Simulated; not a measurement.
# Cs6BeGe2: from a guess to a relaxed structure, part 3 of 3

The task: take a trial cell of Cs6BeGe2 to zero force and stress.

DFT PBE, scalar-relativistic, plane waves, PAW.

### 4 Relaxation on the finer mesh

The end of the coarse run is made exact in the group found at a tolerance of 0.06 Å and reduced to its primitive cell.

input.yaml

```yaml
crystal:
  lattice:
    - [0.0, 7.1964577178, 7.1964577178]
    - [7.1964577178, 0.0, 7.1964577178]
    - [7.1964577178, 7.1964577178, 0.0]
  atoms:
    - { symbol: Cs, position: [0.5, 0.0, 0.0] }
    - { symbol: Cs, position: [0.0, 0.5, 0.5] }
    - { symbol: Cs, position: [0.0, 0.5, 0.0] }
    - { symbol: Cs, position: [0.5, 0.0, 0.5] }
    - { symbol: Cs, position: [0.0, 0.0, 0.5] }
    - { symbol: Cs, position: [0.5, 0.5, 0.0] }
    - { symbol: Be, position: [0.5, 0.5, 0.5] }
    - { symbol: Ge, position: [0.25, 0.25, 0.25] }
    - { symbol: Ge, position: [0.75, 0.75, 0.75] }
basis:
  ecutwfc: 420
kpoints:
  mp_grid: { grid: [6, 6, 6] }
hamiltonian:
  xc: pbe
scf:
  occupations: { method: gaussian, width: 0.1 }
output:
  forces: true
  stress: true
  eigenvalues: true
  write_density: true
  write_potential: true
  elf: true
  volumetric_format: npy
relax:
  adjacent_minimum: "off"
  f_tol: 0.01
  max_steps: 80
  cell: { stress_tol: 0.05 }
```

The run is started by

```sh
dft run input.yaml --threads 1 --pin off --max-ram 2560MiB --backend cpu --events-out ev --progress --plain --runs-dir out
```

What it wrote, shortened:

```text
Warning: RAYON_NUM_THREADS=1 ignored (pool sized by the plan → 1); use --threads N
[...]
Pseudopotentials: kind: paw
Pseudopotential: Cs, paw, valence charge 9, recommended cutoff 420 eV (normal), Cs.paw
Pseudopotential: Be, paw, valence charge 2, recommended cutoff 420 eV (normal), Be.paw
Pseudopotential: Ge, paw, valence charge 14, recommended cutoff 420 eV (normal), Ge.paw
Functional definition: PBE
[...]
Crystal: 9 atoms, lattice volume = 745.395 Å³
[...]
    - [0.0, 7.1964577178, 7.1964577178]
    - [7.1964577178, 0.0, 7.1964577178]
    - [7.1964577178, 7.1964577178, 0.0]
  atoms:
    - { symbol: Cs, position: [0.5, 0.0, 0.0] }
    - { symbol: Cs, position: [0.0, 0.5, 0.5] }
    - { symbol: Cs, position: [0.0, 0.5, 0.0] }
    - { symbol: Cs, position: [0.5, 0.0, 0.5] }
    - { symbol: Cs, position: [0.0, 0.0, 0.5] }
    - { symbol: Cs, position: [0.5, 0.5, 0.0] }
    - { symbol: Be, position: [0.5, 0.5, 0.5] }
    - { symbol: Ge, position: [0.25, 0.25, 0.25] }
    - { symbol: Ge, position: [0.75, 0.75, 0.75] }
```

Run time: 1.8 min. Hardware: 1 thread of AMD EPYC 7B13 (Zen 3), shared host; peak memory 1.1 GiB.

The steps of the relaxation:

| step | E - E(step 1) (eV/cell) | largest force component (eV/Å) | pressure (GPa) | volume (Å³) |
| --- | --- | --- | --- | --- |
| 1 | 0.0000 | 0.0000 | 0.03 | 745.39 |
| 2 | 0.0000 | 0.0000 | 0.03 | 745.39 |

Step 1 is the start. Step 2 repeats the geometry before it on a plane-wave basis chosen anew for that cell, so its energy need not be comparable with the rows above.

Lengths and angles in the start's conventional setting:

|  | before | after | change |
| --- | --- | --- | --- |
| a (Å) | 14.393 | 14.393 | 0.0 % |
| b (Å) | 14.393 | 14.393 | 0.0 % |
| c (Å) | 14.393 | 14.393 | 0.0 % |
| volume (Å³/atom) | 82.82 | 82.82 | 0.0 % |
| shortest distance (Å) | 3.598 | 3.598 | 0.0 % |
| space group (0.01 Å) | Fm-3m | Fm-3m | same |

The run keeps the 48 symmetry operations of the start, so it could not have lowered the symmetry.

Axes a, b and c in the maps are those of this run's conventional cell (a, b, c = 14.393, 14.393, 14.393 Å).

Density in a lattice plane of the grid's cell (edges 14.39 and 14.39 Å, at 0.250 of the third edge), which holds Cs and Ge.

Values in e/Å³, 12 rows by 12 columns:
```
 0.01  0.01  0.06  0.38  0.06  0.02  0.01  0.01  0.06  0.38  0.06  0.00
 0.38  0.06  0.08  0.23  0.09  0.06  0.38  0.06  0.08  0.23  0.09  0.06
-0.02  0.38  0.23 47.53  0.23  0.38 -0.02  0.38  0.23 47.53  0.23  0.38
 0.38  0.06  0.09  0.23  0.08  0.06  0.38  0.06  0.09  0.23  0.08  0.06
 0.01  0.00  0.06  0.38  0.06  0.01  0.01  0.02  0.06  0.38  0.06  0.01
-0.01  0.01  0.38 -0.02  0.38  0.01 -0.01  0.01  0.38 -0.02  0.38  0.01
 0.01  0.01  0.06  0.38  0.06  0.00  0.01  0.01  0.06  0.38  0.06  0.02
 0.38  0.06  0.08  0.23  0.09  0.06  0.38  0.06  0.08  0.23  0.09  0.06
-0.02  0.38  0.23 47.53  0.23  0.38 -0.02  0.38  0.23 47.53  0.23  0.38
 0.38  0.06  0.09  0.23  0.08  0.06  0.38  0.06  0.09  0.23  0.08  0.06
 0.01  0.02  0.06  0.38  0.06  0.01  0.01  0.00  0.06  0.38  0.06  0.01
-0.01  0.01  0.38 -0.02  0.38  0.01 -0.01  0.01  0.38 -0.02  0.38  0.01
```
Columns run along the first of these edges and rows up along the second, over one cell in 12 and 12 even steps from the bottom left corner. Atoms in the plane (fractional): Cs at (0.00, 0.25), Cs at (0.50, 0.75), Cs at (0.00, 0.75), Cs at (0.50, 0.25), Cs at (0.25, 0.00), Cs at (0.75, 0.50), Cs at (0.25, 0.50), Cs at (0.75, 0.00), Ge at (0.25, 0.25), Ge at (0.75, 0.75), Ge at (0.25, 0.75), Ge at (0.75, 0.25).

ELF in the same plane.

Ten even steps from '0' (0.01) to '9' (0.89):
```
000079997000000079997000
000002320000000002320000
750145554105750145554105
995175357159995175357159
078162226187078162226187
995175357159995175357159
750145554105750145554105
000002320000000002320000
000079997000000079997000
000297079200000297079200
000079997000000079997000
000002320000000002320000
750145554105750145554105
995175357159995175357159
078162226187078162226187
995175357159995175357159
750145554105750145554105
000002320000000002320000
000079997000000079997000
000297079200000297079200
```
Columns run along the first of these edges and rows up along the second, over one cell in 24 and 20 even steps from the bottom left corner. Atoms in the plane (fractional): Cs at (0.00, 0.25), Cs at (0.50, 0.75), Cs at (0.00, 0.75), Cs at (0.50, 0.25), Cs at (0.25, 0.00), Cs at (0.75, 0.50), Cs at (0.25, 0.50), Cs at (0.75, 0.00), Ge at (0.25, 0.25), Ge at (0.75, 0.75), Ge at (0.25, 0.75), Ge at (0.75, 0.25).

Both are smooth fields of the valence electrons: close to the nuclei they are not physical.

The highest ELF values outside the cores: 0.97 beside Be, off the lines to its neighbours, 1.1 Å from Be; 0.97 in the shell around Be, 1.1 Å from Be; 0.68 beside Ge, off the lines to its neighbours, 1.4 Å from Ge.

### 5 Changed: scf.algorithm direct_min

Edit input.yaml of step 4 so:

```diff
@@ -23,14 +23,6 @@
   occupations: { method: gaussian, width: 0.1 }
+  algorithm: direct_min
 output:
   forces: true
+  eigenvalues: true
   stress: true
-  eigenvalues: true
-  write_density: true
-  write_potential: true
-  elf: true
-  volumetric_format: npy
-relax:
-  adjacent_minimum: "off"
-  f_tol: 0.01
-  max_steps: 80
-  cell: { stress_tol: 0.05 }
```

The run is started by

```sh
dft run input.yaml --threads 1 --pin off --max-ram 2560MiB --backend cpu --events-out ev --progress --plain --runs-dir out
```

What it wrote, shortened:

```text
Warning: RAYON_NUM_THREADS=1 ignored (pool sized by the plan → 1); use --threads N
[...]
Pseudopotentials: kind: paw
Pseudopotential: Cs, paw, valence charge 9, recommended cutoff 420 eV (normal), Cs.paw
Pseudopotential: Be, paw, valence charge 2, recommended cutoff 420 eV (normal), Be.paw
Pseudopotential: Ge, paw, valence charge 14, recommended cutoff 420 eV (normal), Ge.paw
Functional definition: PBE
[...]
Crystal: 9 atoms, lattice volume = 745.395 Å³
[...]
  atom   5  Cs     0.00000000    -0.00000000     0.00000000
  atom   6  Cs     0.00000000    -0.00000000     0.00000000
  atom   7  Be     0.00000000     0.00000000     0.00000000
  atom   8  Ge    -0.00000000     0.00000000    -0.00000000
[...]
--- Stress (GPa, compression-positive) ---
        0.030608       0.000000      -0.000000
        0.000000       0.030608       0.000000
       -0.000000      -0.000000       0.030608
  P = ⅓ Tr σ = 0.0306 GPa (0.306 kbar)
--- Band table (eV; the first three rows and the last of 16) ---
[...]
```

Wall time 2.8 min (1 thread of AMD EPYC 7B13 (Zen 3), shared host); peak memory 1.6 GiB.

| run | ending | energy change | pressure (GPa) | gap (eV) | force (eV/Å) | cycles | time |
| --- | --- | --- | --- | --- | --- | --- | --- |
| step 4 | converged | 0 | 0.0 | 0.00 | 0.00 | - | 1.8 min |
| variant | converged | 0.0 meV/atom | 0.0 | 0.00 | 0.00 | 7 | 2.8 min |

Same state: the changed solver leaves the energy within 0.5 meV/atom.

### 6 What came out

What follows sums up all 3 parts. Changes of volume or cell count from the first structure of part 1.

```
                              quantity                                                                         value
symmetry at the end (tolerance 0.05 Å)                                                   space group Fm-3m (No. 225)
                     conventional cell  a = 14.393 Å, b = 14.393 Å, c = 14.393 Å, α = 90.00°, β = 90.00°, γ = 90.00°
                                volume                                                                 82.82 Å³/atom
              energy over the elements                                                                 +0.51 eV/atom
                       gap on the mesh                                                                  none (metal)
```

The space group Fm-3m (No. 225) is kept, and the volume per atom grows by 82.2 % from the first guess. The formation energy is positive, so the separate elements lie lower. No finished test with a distortion of lower symmetry is shown, so the end may be a saddle point.
